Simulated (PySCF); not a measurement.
# C3H5AlO2: core binding energies at several levels of theory, part 3 of 4

PySCF 2.14.0. Atoms count from 0. The steps go on from the part before.

### 8 Core-electron binding energies: SCAN, X2C

Job settings and geometry (Å):

```
{"job": {"kind": "xps", "basis": "pcX-1"}, "charge": 0, "multiplicity": 1}
C      1.368311     0.348178    -0.144772
C      1.021407    -0.991305     0.050976
O     -0.155162    -1.438654     0.185695
Al    -1.745121    -0.450407     0.189113
O     -0.855924     1.168692    -0.110059
C      0.392977     1.346310    -0.215664
H      2.418341     0.618653    -0.250712
H      1.828910    -1.743222     0.093767
H     -2.590786    -0.826834    -1.099346
H     -2.343487    -0.443444     1.659406
H      0.717679     2.388893    -0.378999
```

With the program's defaults for keys left out, this is: delta-SCF UKS SCAN, pcX-1 on the ionised atom, pcseg-1 elsewhere, spin-free X2C.

What it wrote:

```text
ground state, core basis on atom 0 (C), 123 functions
  cycle   1  E = -510.49333111  |g| = 8.06e-01
  cycle   2  E = -509.97624283  |g| = 1.78e+00
  cycle   3  E = -510.60416377  |g| = 2.60e-01
  cycle   4  E = -510.62026076  |g| = 8.19e-02
  cycle   5  E = -510.62180078  |g| = 1.91e-02
  cycle   6  E = -510.62188611  |g| = 7.52e-03
  cycle   7  E = -510.62189353  |g| = 4.87e-03
  cycle   8  E = -510.62190022  |g| = 1.28e-03
  cycle   9  E = -510.62190028  |g| = 1.53e-04
  E(ground) = -510.66642961 Eh
hole in C 1s of atom 0
  cycle   1  E = -499.35550959  |g| = 1.51e+00
  cycle   2  E = -497.42338881  |g| = 2.17e+00
  cycle   3  E = -499.68380346  |g| = 6.45e-01
  cycle   4  E = -499.83339191  |g| = 4.82e-01
  cycle   5  E = -499.91917566  |g| = 1.41e-01
  cycle   6  E = -499.92645605  |g| = 4.40e-02
  cycle   7  E = -499.92728895  |g| = 6.79e-03
  cycle   8  E = -499.92729986  |g| = 6.74e-03
  cycle   9  E = -499.92731649  |g| = 2.42e-03
  cycle  10  E = -499.92732039  |g| = 7.96e-04
  cycle  11  E = -499.92732084  |g| = 5.03e-04
  cycle  12  E = -499.92732155  |g| = 1.15e-04
  E(ion) = -499.97158798 Eh   <S^2> = 0.7700   hole on atom = 1.000   binding energy = 291.021 eV
ground state, core basis on atom 1 (C), 123 functions
  cycle   1  E = -510.62038973  |g| = 4.24e-02
  cycle   2  E = -510.61962677  |g| = 6.67e-02
  cycle   3  E = -510.62072142  |g| = 1.22e-02
  cycle   4  E = -510.62074652  |g| = 9.60e-03
  cycle   5  E = -510.62076545  |g| = 2.36e-03
  cycle   6  E = -510.62076850  |g| = 5.04e-04
  cycle   7  E = -510.62076888  |g| = 1.60e-04
  E(ground) = -510.66441711 Eh
hole in C 1s of atom 1
  cycle   1  E = -499.25688398  |g| = 1.50e+00
  cycle   2  E = -497.12133908  |g| = 2.35e+00
  cycle   3  E = -499.66440972  |g| = 5.07e-01
  cycle   4  E = -499.15977265  |g| = 7.77e-01
  cycle   5  E = -499.79489797  |g| = 2.04e-01
  cycle   6  E = -499.79049458  |g| = 2.60e-01
  cycle   7  E = -499.81110094  |g| = 1.83e-01
  cycle   8  E = -499.71623420  |g| = 2.77e-01
  cycle   9  E = -499.82608723  |g| = 6.28e-02
  cycle  10  E = -499.82815678  |g| = 3.36e-02
  cycle  11  E = -499.73327621  |g| = 2.64e-01
  cycle  12  E = -499.76697364  |g| = 2.23e-01
  cycle  13  E = -499.82681259  |g| = 6.69e-02
  cycle  14  E = -499.82932824  |g| = 4.19e-02
  cycle  15  E = -499.81894107  |g| = 1.02e-01
  cycle  16  E = -499.82949720  |g| = 3.77e-02
  cycle  17  E = -499.83009175  |g| = 2.78e-02
  cycle  18  E = -499.83059264  |g| = 1.87e-02
  cycle  19  E = -499.83083571  |g| = 1.15e-02
  cycle  20  E = -499.83087292  |g| = 9.25e-03
  cycle  21  E = -499.83092771  |g| = 6.13e-03
  cycle  22  E = -499.83096668  |g| = 2.23e-03
  cycle  23  E = -499.83097192  |g| = 4.16e-04
  E(ion) = -499.87334270 Eh   <S^2> = 1.1928   hole on atom = 1.000   binding energy = 293.640 eV
ground state, core basis on atom 2 (O), 123 functions
  cycle   1  E = -510.62471006  |g| = 4.16e-02
  cycle   2  E = -510.62358835  |g| = 7.06e-02
  cycle   3  E = -510.62493981  |g| = 2.19e-02
  cycle   4  E = -510.62504789  |g| = 9.37e-03
  cycle   5  E = -510.62506375  |g| = 2.75e-03
  cycle   6  E = -510.62506571  |g| = 3.48e-04
  E(ground) = -510.66605274 Eh
hole in O 1s of atom 2
  cycle   1  E = -489.98760525  |g| = 2.22e+00
  cycle   2  E = -489.20058178  |g| = 2.31e+00
  cycle   3  E = -490.55906033  |g| = 6.86e-01
  cycle   4  E = -490.54848375  |g| = 6.91e-01
  cycle   5  E = -490.81318581  |g| = 1.28e-01
  cycle   6  E = -490.81413631  |g| = 1.18e-01
  cycle   7  E = -490.82015787  |g| = 1.73e-02
  cycle   8  E = -490.82028850  |g| = 6.27e-03
  cycle   9  E = -490.82032108  |g| = 2.39e-03
  cycle  10  E = -490.82033423  |g| = 1.90e-03
  cycle  11  E = -490.82034767  |g| = 1.52e-03
  cycle  12  E = -490.82037446  |g| = 9.92e-04
  cycle  13  E = -490.82038183  |g| = 5.09e-04
  cycle  14  E = -490.82038315  |g| = 1.52e-04
  E(ion) = -490.86288439 Eh   <S^2> = 0.7767   hole on atom = 1.000   binding energy = 538.872 eV
ground state, core basis on atom 3 (Al), 135 functions
  cycle   1  E = -510.69758216  |g| = 1.57e-01
  cycle   2  E = -510.69717169  |g| = 6.89e-02
  cycle   3  E = -510.69579090  |g| = 9.77e-02
  cycle   4  E = -510.69780526  |g| = 1.97e-02
  cycle   5  E = -510.69787659  |g| = 6.86e-03
  cycle   6  E = -510.69788727  |g| = 8.33e-04
  cycle   7  E = -510.69788881  |g| = 3.57e-04
  E(ground) = -510.70477479 Eh
hole in Al 1s of atom 3
  cycle   1  E = -452.11793273  |g| = 3.97e+00
  cycle   2  E = -452.57537546  |g| = 1.83e+00
  cycle   3  E = -453.01554566  |g| = 4.14e-01
  cycle   4  E = -453.08422137  |g| = 2.19e-01
  cycle   5  E = -453.10577097  |g| = 1.19e-01
  cycle   6  E = -453.11120474  |g| = 2.26e-02
  cycle   7  E = -453.11138550  |g| = 7.67e-03
  cycle   8  E = -453.11141875  |g| = 1.48e-03
  cycle   9  E = -453.11141672  |g| = 1.99e-03
  cycle  10  E = -453.11141800  |g| = 2.17e-04
  E(ion) = -453.12079418 Eh   <S^2> = 0.7518   hole on atom = 1.000   binding energy = 1566.940 eV
hole in Al 2p of atom 3
  cycle   1  E = -507.46236541  |g| = 1.07e+00
  cycle   2  E = -507.54189256  |g| = 7.98e-01
  cycle   3  E = -507.72024621  |g| = 1.58e-01
  cycle   4  E = -507.72816117  |g| = 1.16e-01
  cycle   5  E = -507.73325246  |g| = 4.93e-02
  cycle   6  E = -507.73416949  |g| = 8.18e-03
  cycle   7  E = -507.73420294  |g| = 2.59e-03
  cycle   8  E = -507.73420659  |g| = 7.96e-04
  cycle   9  E = -507.73420595  |g| = 4.53e-04
  E(ion) = -507.74735551 Eh   <S^2> = 0.7518   hole on atom = 1.004   binding energy = 80.475 eV
  2p3/2 = 80.491 eV   2p1/2 = 80.983 eV
```

It took 28 s on 1 thread of Arm Neoverse V2, shared host; peak memory 0.56 GiB.

Binding energies by hole, beside the orbital energy of the ground state; the difference holds orbital relaxation and, for a density functional, its self-interaction error:

```tsv
hole	stands for	environment	ΔSCF (eV; 2p as the shell's mean)	−ε (eV)	⟨S²⟩
C1s on C0	C0	β carbon of an enol-ether or enamine type C=C	291.02	274.2	0.770
C1s on C1	C1, C5	alkene carbon bearing oxygen	293.64 (doubtful)	276.9	1.193
O1s on O2	O2, O4	oxygen bonded to C, Al, in a 6-membered ring	538.87	517.5	0.777
Al1s on Al3	Al3	aluminium bonded to 2 O, 2 H, in a 6-membered ring	1566.94	1518.0	0.752
Al2p on Al3	Al3	aluminium bonded to 2 O, 2 H, in a 6-membered ring	80.65	70.5	0.752
```

Each hole run stands for the others of its class of like atoms.

Doubtful: the ion did not converge, its hole moved, or its ⟨S²⟩ is well above 0.75.

With the spin-orbit splitting: Al3 2p3/2 80.49, 2p1/2 80.98 eV. The table gives each 2p level as the mean over the whole 2p shell (two parts 2p3/2, one part 2p1/2), which differs a little from the single hole in the log.

### 9 Core-electron binding energies: SCAN, X2C

Settings changed since step 8:

```diff
@@ -1,2 +1,2 @@
-{"job": {"kind": "xps", "basis": "pcX-1"}, "charge": 0, "multiplicity": 1}
+{"job": {"kind": "xps", "basis": "def2-TZVP"}, "charge": 0, "multiplicity": 1}
 C      1.368311     0.348178    -0.144772
```

Method: delta-SCF UKS SCAN, def2-TZVP on the ionised atom, pcseg-1 elsewhere, spin-free X2C.

What it wrote:

```text
ground state, core basis on atom 0 (C), 130 functions
  cycle   1  E = -510.51121263  |g| = 8.08e-01
  cycle   2  E = -509.99330665  |g| = 1.78e+00
  cycle   3  E = -510.62213974  |g| = 2.67e-01
  cycle   4  E = -510.63921286  |g| = 8.26e-02
  cycle   5  E = -510.64080184  |g| = 1.89e-02
  cycle   6  E = -510.64088249  |g| = 7.82e-03
  cycle   7  E = -510.64089181  |g| = 5.10e-03
  cycle   8  E = -510.64089835  |g| = 1.33e-03
  cycle   9  E = -510.64089849  |g| = 1.70e-04
  E(ground) = -510.68590297 Eh
hole in C 1s of atom 0
  cycle   1  E = -499.37361148  |g| = 1.48e+00
  cycle   2  E = -497.42029256  |g| = 2.07e+00
  cycle   3  E = -499.66326325  |g| = 6.76e-01
  cycle   4  E = -499.84341992  |g| = 4.69e-01
  cycle   5  E = -499.92578421  |g| = 1.30e-01
  cycle   6  E = -499.93171927  |g| = 4.51e-02
  cycle   7  E = -499.93262340  |g| = 6.90e-03
  cycle   8  E = -499.93264355  |g| = 5.89e-03
  cycle   9  E = -499.93265411  |g| = 2.94e-03
  cycle  10  E = -499.93265852  |g| = 8.13e-04
  cycle  11  E = -499.93265930  |g| = 4.28e-04
  E(ion) = -499.97687021 Eh   <S^2> = 0.7695   hole on atom = 1.000   binding energy = 291.408 eV
ground state, core basis on atom 1 (C), 130 functions
  cycle   1  E = -510.64270868  |g| = 2.11e-02
  cycle   2  E = -510.64253816  |g| = 3.28e-02
  cycle   3  E = -510.64279531  |g| = 8.21e-03
  cycle   4  E = -510.64280633  |g| = 4.11e-03
  cycle   5  E = -510.64281070  |g| = 4.02e-04
  E(ground) = -510.68699481 Eh
hole in C 1s of atom 1
  cycle   1  E = -499.28028363  |g| = 1.47e+00
  cycle   2  E = -497.15230146  |g| = 2.22e+00
  cycle   3  E = -499.63466703  |g| = 5.67e-01
  cycle   4  E = -499.68094863  |g| = 5.35e-01
  cycle   5  E = -499.80001501  |g| = 2.96e-01
  cycle   6  E = -499.81252663  |g| = 2.05e-01
  cycle   7  E = -499.82849084  |g| = 1.28e-01
  cycle   8  E = -499.83706343  |g| = 4.34e-02
  cycle   9  E = -499.75601468  |g| = 2.47e-01
  cycle  10  E = -499.83774341  |g| = 3.18e-02
  cycle  11  E = -499.83828142  |g| = 2.48e-02
  cycle  12  E = -499.83583836  |g| = 7.35e-02
  cycle  13  E = -499.83862878  |g| = 4.58e-02
  cycle  14  E = -499.83839992  |g| = 4.01e-02
  cycle  15  E = -499.83840574  |g| = 4.52e-02
  cycle  16  E = -499.83838158  |g| = 4.91e-02
  cycle  17  E = -499.83791345  |g| = 4.18e-02
  cycle  18  E = -499.83813626  |g| = 3.41e-02
  cycle  19  E = -499.83805575  |g| = 3.53e-02
  cycle  20  E = -499.73175436  |g| = 2.80e-01
  cycle  21  E = -499.83860801  |g| = 1.59e-02
  cycle  22  E = -499.83655045  |g| = 4.21e-02
  cycle  23  E = -499.83831236  |g| = 2.37e-02
  cycle  24  E = -499.83851490  |g| = 1.58e-02
  cycle  25  E = -499.83831236  |g| = 1.61e-02
  cycle  26  E = -499.83812766  |g| = 1.97e-02
  cycle  27  E = -499.83807918  |g| = 2.10e-02
  cycle  28  E = -499.83869099  |g| = 1.08e-02
  cycle  29  E = -499.83866728  |g| = 2.18e-02
  cycle  30  E = -499.83835812  |g| = 2.17e-02
  cycle  31  E = -499.83821316  |g| = 2.22e-02
  cycle  32  E = -499.83819440  |g| = 2.22e-02
  cycle  33  E = -499.83818703  |g| = 2.23e-02
  cycle  34  E = -499.83817428  |g| = 2.25e-02
  cycle  35  E = -499.83817731  |g| = 2.29e-02
  cycle  36  E = -499.83816701  |g| = 2.25e-02
  cycle  37  E = -499.83823279  |g| = 2.02e-02
  cycle  38  E = -499.83826236  |g| = 2.11e-02
  cycle  39  E = -499.83842798  |g| = 1.10e-02
  cycle  40  E = -499.83845577  |g| = 9.67e-03
  cycle  41  E = -499.83820636  |g| = 1.57e-02
  cycle  42  E = -499.83835961  |g| = 1.21e-02
  cycle  43  E = -499.83848211  |g| = 1.14e-02
  cycle  44  E = -499.83847618  |g| = 1.50e-02
  cycle  45  E = -499.83842502  |g| = 1.27e-02
  cycle  46  E = -499.83847601  |g| = 1.24e-02
  cycle  47  E = -499.83848179  |g| = 1.32e-02
  cycle  48  E = -499.83843869  |g| = 1.49e-02
  cycle  49  E = -499.83849306  |g| = 1.17e-02
  cycle  50  E = -499.83845316  |g| = 1.22e-02
hole again with damping 0.5
  cycle   1  E = -499.28028363  |g| = 1.47e+00
  cycle   2  E = -497.15230146  |g| = 2.22e+00
  cycle   3  E = -498.63220940  |g| = 1.40e+00
  cycle   4  E = -498.60822467  |g| = 1.43e+00
  cycle   5  E = -498.55427356  |g| = 1.52e+00
  cycle   6  E = -486.16896902  |g| = 4.17e+00
  cycle   7  E = -499.73218189  |g| = 4.23e-01
  cycle   8  E = -499.06549309  |g| = 7.64e-01
  cycle   9  E = -499.78978316  |g| = 3.05e-01
  cycle  10  E = -499.83022324  |g| = 1.11e-01
  cycle  11  E = -499.83449783  |g| = 8.43e-02
  cycle  12  E = -499.83795273  |g| = 3.29e-02
  cycle  13  E = -499.74201439  |g| = 2.70e-01
  cycle  14  E = -499.83854977  |g| = 1.66e-02
  cycle  15  E = -499.83852851  |g| = 2.45e-02
  cycle  16  E = -499.83857170  |g| = 3.04e-02
  cycle  17  E = -499.83847490  |g| = 2.63e-02
  cycle  18  E = -499.83860825  |g| = 1.14e-02
  cycle  19  E = -499.83860075  |g| = 1.47e-02
  cycle  20  E = -499.83861746  |g| = 1.02e-02
  cycle  21  E = -499.83857278  |g| = 7.13e-03
  cycle  22  E = -499.83849016  |g| = 9.53e-03
  cycle  23  E = -499.83843809  |g| = 1.19e-02
  cycle  24  E = -499.83839417  |g| = 1.33e-02
  cycle  25  E = -499.83840060  |g| = 1.32e-02
  cycle  26  E = -499.83842275  |g| = 1.23e-02
  cycle  27  E = -499.83839209  |g| = 1.28e-02
  cycle  28  E = -499.83839766  |g| = 1.16e-02
  cycle  29  E = -499.83839463  |g| = 1.17e-02
  cycle  30  E = -499.83844470  |g| = 1.17e-02
  cycle  31  E = -499.83835080  |g| = 2.43e-02
  cycle  32  E = -499.83837028  |g| = 1.48e-02
  cycle  33  E = -499.83823122  |g| = 1.64e-02
  cycle  34  E = -499.83832690  |g| = 1.45e-02
  cycle  35  E = -499.83844767  |g| = 1.55e-02
  cycle  36  E = -499.83836853  |g| = 1.95e-02
  cycle  37  E = -499.83837586  |g| = 1.81e-02
  cycle  38  E = -499.83841545  |g| = 1.83e-02
  cycle  39  E = -499.83841638  |g| = 1.72e-02
  cycle  40  E = -499.83835760  |g| = 2.34e-02
  cycle  41  E = -499.83838281  |g| = 2.23e-02
  cycle  42  E = -499.83838185  |g| = 2.20e-02
  cycle  43  E = -499.83842335  |g| = 1.91e-02
  cycle  44  E = -499.83825556  |g| = 1.48e-02
  cycle  45  E = -499.83830403  |g| = 1.43e-02
  cycle  46  E = -499.83859464  |g| = 1.90e-02
  cycle  47  E = -499.83790916  |g| = 5.01e-02
  cycle  48  E = -499.83805139  |g| = 3.82e-02
  cycle  49  E = -499.83843675  |g| = 2.13e-02
  cycle  50  E = -499.83845969  |g| = 9.14e-03
  cycle  51  E = -499.83857738  |g| = 9.00e-03
  cycle  52  E = -499.83848111  |g| = 1.64e-02
  cycle  53  E = -499.83839020  |g| = 2.08e-02
  cycle  54  E = -499.83840418  |g| = 1.71e-02
  cycle  55  E = -499.83834903  |g| = 1.49e-02
  cycle  56  E = -499.83830821  |g| = 1.40e-02
  cycle  57  E = -499.83842082  |g| = 1.54e-02
  cycle  58  E = -499.83846634  |g| = 1.50e-02
  cycle  59  E = -499.83834991  |g| = 2.48e-02
  cycle  60  E = -499.83803140  |g| = 4.48e-02
  cycle  61  E = -499.83814444  |g| = 3.42e-02
  cycle  62  E = -499.83825066  |g| = 3.19e-02
  cycle  63  E = -499.83859281  |g| = 1.45e-02
  cycle  64  E = -499.83810765  |g| = 3.86e-02
  cycle  65  E = -499.83804623  |g| = 4.66e-02
  cycle  66  E = -499.83802330  |g| = 4.86e-02
  cycle  67  E = -499.83844890  |g| = 6.99e-03
  cycle  68  E = -499.83843336  |g| = 7.88e-03
  cycle  69  E = -499.83785414  |g| = 2.29e-02
  cycle  70  E = -499.83752385  |g| = 2.68e-02
  cycle  71  E = -499.83814444  |g| = 1.70e-02
  cycle  72  E = -499.83818176  |g| = 1.78e-02
  cycle  73  E = -499.83821625  |g| = 1.90e-02
  cycle  74  E = -499.83829232  |g| = 1.85e-02
  cycle  75  E = -499.83839426  |g| = 1.69e-02
  cycle  76  E = -499.83842323  |g| = 1.94e-02
  cycle  77  E = -499.83841536  |g| = 1.84e-02
  cycle  78  E = -499.83841332  |g| = 1.81e-02
  cycle  79  E = -499.83834927  |g| = 2.20e-02
  cycle  80  E = -499.83813236  |g| = 3.17e-02
hole again, all orbitals by overlap
  cycle   1  E = -499.28028363  |g| = 1.47e+00
  cycle   2  E = -498.74952916  |g| = 1.04e+00
  cycle   3  E = -499.53068692  |g| = 7.34e-01
  cycle   4  E = -499.50812279  |g| = 7.56e-01
  cycle   5  E = -499.42220833  |g| = 8.62e-01
  cycle   6  E = -498.30386074  |g| = 1.69e+00
  cycle   7  E = -499.77493319  |g| = 3.55e-01
  cycle   8  E = -499.82560251  |g| = 1.60e-01
  cycle   9  E = -499.83390774  |g| = 9.28e-02
  cycle  10  E = -499.83314439  |g| = 8.00e-02
  cycle  11  E = -499.83814852  |g| = 2.70e-02
  cycle  12  E = -499.83864400  |g| = 1.48e-02
  cycle  13  E = -499.82058922  |g| = 1.34e-01
  cycle  14  E = -499.83776970  |g| = 5.59e-02
  cycle  15  E = -499.83852776  |g| = 5.02e-02
  cycle  16  E = -499.83917437  |g| = 4.08e-02
  cycle  17  E = -499.84039429  |g| = 1.83e-02
  cycle  18  E = -499.84059531  |g| = 7.60e-03
  cycle  19  E = -499.84063488  |g| = 2.40e-03
  cycle  20  E = -499.84063809  |g| = 1.10e-03
  cycle  21  E = -499.84063974  |g| = 1.05e-03
  cycle  22  E = -499.84064032  |g| = 4.79e-04
  E(ion) = -499.88319904 Eh   <S^2> = 1.1674   hole on atom = 1.000   binding energy = 293.986 eV
ground state, core basis on atom 2 (O), 130 functions
  cycle   1  E = -510.66507832  |g| = 6.25e-02
  cycle   2  E = -510.66076038  |g| = 1.53e-01
  cycle   3  E = -510.66577875  |g| = 1.46e-02
  cycle   4  E = -510.66581839  |g| = 7.23e-03
  cycle   5  E = -510.66583014  |g| = 2.46e-03
  cycle   6  E = -510.66583169  |g| = 4.51e-04
  E(ground) = -510.70719799 Eh
hole in O 1s of atom 2
  cycle   1  E = -490.02492253  |g| = 2.14e+00
  cycle   2  E = -489.26174110  |g| = 2.11e+00
  cycle   3  E = -490.53640429  |g| = 7.42e-01
  cycle   4  E = -490.60602317  |g| = 6.47e-01
  cycle   5  E = -490.83295384  |g| = 1.43e-01
  cycle   6  E = -490.83562821  |g| = 1.18e-01
  cycle   7  E = -490.84166891  |g| = 1.79e-02
  cycle   8  E = -490.84181239  |g| = 6.98e-03
  cycle   9  E = -490.84185173  |g| = 2.45e-03
  cycle  10  E = -490.84186550  |g| = 1.96e-03
  cycle  11  E = -490.84188001  |g| = 1.51e-03
  cycle  12  E = -490.84190129  |g| = 9.88e-04
  cycle  13  E = -490.84190870  |g| = 4.63e-04
  E(ion) = -490.88408710 Eh   <S^2> = 0.7747   hole on atom = 1.000   binding energy = 539.414 eV
ground state, core basis on atom 3 (Al), 132 functions
  cycle   1  E = -510.66135421  |g| = 1.04e-01
  cycle   2  E = -510.65334568  |g| = 2.20e-01
  cycle   3  E = -510.66296625  |g| = 3.24e-02
  cycle   4  E = -510.66321239  |g| = 1.06e-02
  cycle   5  E = -510.66324016  |g| = 2.76e-03
  cycle   6  E = -510.66323985  |g| = 1.50e-03
  cycle   7  E = -510.66324153  |g| = 3.28e-04
  E(ground) = -510.67133462 Eh
hole in Al 1s of atom 3
  cycle   1  E = -452.07062350  |g| = 2.90e+00
  cycle   2  E = -452.50955375  |g| = 1.52e+00
  cycle   3  E = -452.91348804  |g| = 3.13e-01
  cycle   4  E = -452.96694819  |g| = 1.38e-01
  cycle   5  E = -452.97342688  |g| = 1.01e-01
  cycle   6  E = -452.97740350  |g| = 1.52e-02
  cycle   7  E = -452.97751493  |g| = 3.39e-03
  cycle   8  E = -452.97751945  |g| = 1.33e-03
  cycle   9  E = -452.97752037  |g| = 1.22e-03
  cycle  10  E = -452.97752106  |g| = 1.60e-04
  E(ion) = -452.98781376 Eh   <S^2> = 0.7516   hole on atom = 1.000   binding energy = 1569.649 eV
hole in Al 2p of atom 3
  cycle   1  E = -507.42106815  |g| = 1.05e+00
  cycle   2  E = -507.50152923  |g| = 7.30e-01
  cycle   3  E = -507.66852121  |g| = 1.70e-01
  cycle   4  E = -507.68147896  |g| = 9.91e-02
  cycle   5  E = -507.68519073  |g| = 3.90e-02
  cycle   6  E = -507.68575273  |g| = 7.46e-03
  cycle   7  E = -507.68578212  |g| = 1.84e-03
  cycle   8  E = -507.68578308  |g| = 2.05e-03
  cycle   9  E = -507.68578470  |g| = 2.34e-04
  E(ion) = -507.69994875 Eh   <S^2> = 0.7510   hole on atom = 1.004   binding energy = 80.856 eV
  2p3/2 = 80.521 eV   2p1/2 = 81.004 eV
```

Run time: 65 s. Hardware: 1 thread of Arm Neoverse V2, shared host; peak memory 0.56 GiB.

The holes in one table. −ε is the ground-state orbital energy:

```tsv
hole	stands for	environment	ΔSCF (eV; 2p as the shell's mean)	−ε (eV)	⟨S²⟩
C1s on C0	C0	β carbon of an enol-ether or enamine type C=C	291.41	274.2	0.769
C1s on C1	C1, C5	alkene carbon bearing oxygen	293.99 (doubtful)	276.8	1.167
O1s on O2	O2, O4	oxygen bonded to C, Al, in a 6-membered ring	539.41	517.6	0.775
Al1s on Al3	Al3	aluminium bonded to 2 O, 2 H, in a 6-membered ring	1569.65	1518.6	0.752
Al2p on Al3	Al3	aluminium bonded to 2 O, 2 H, in a 6-membered ring	80.68	70.5	0.751
```

Each hole run stands for the others of its class of like atoms.

Doubtful: the ion did not converge, its hole moved, or its ⟨S²⟩ is well above 0.75.

With the spin-orbit splitting: Al3 2p3/2 80.52, 2p1/2 81.00 eV. The table gives each 2p level as the mean over the whole 2p shell (two parts 2p3/2, one part 2p1/2), which differs a little from the single hole in the log.

(Continued in part 4 of 4.)
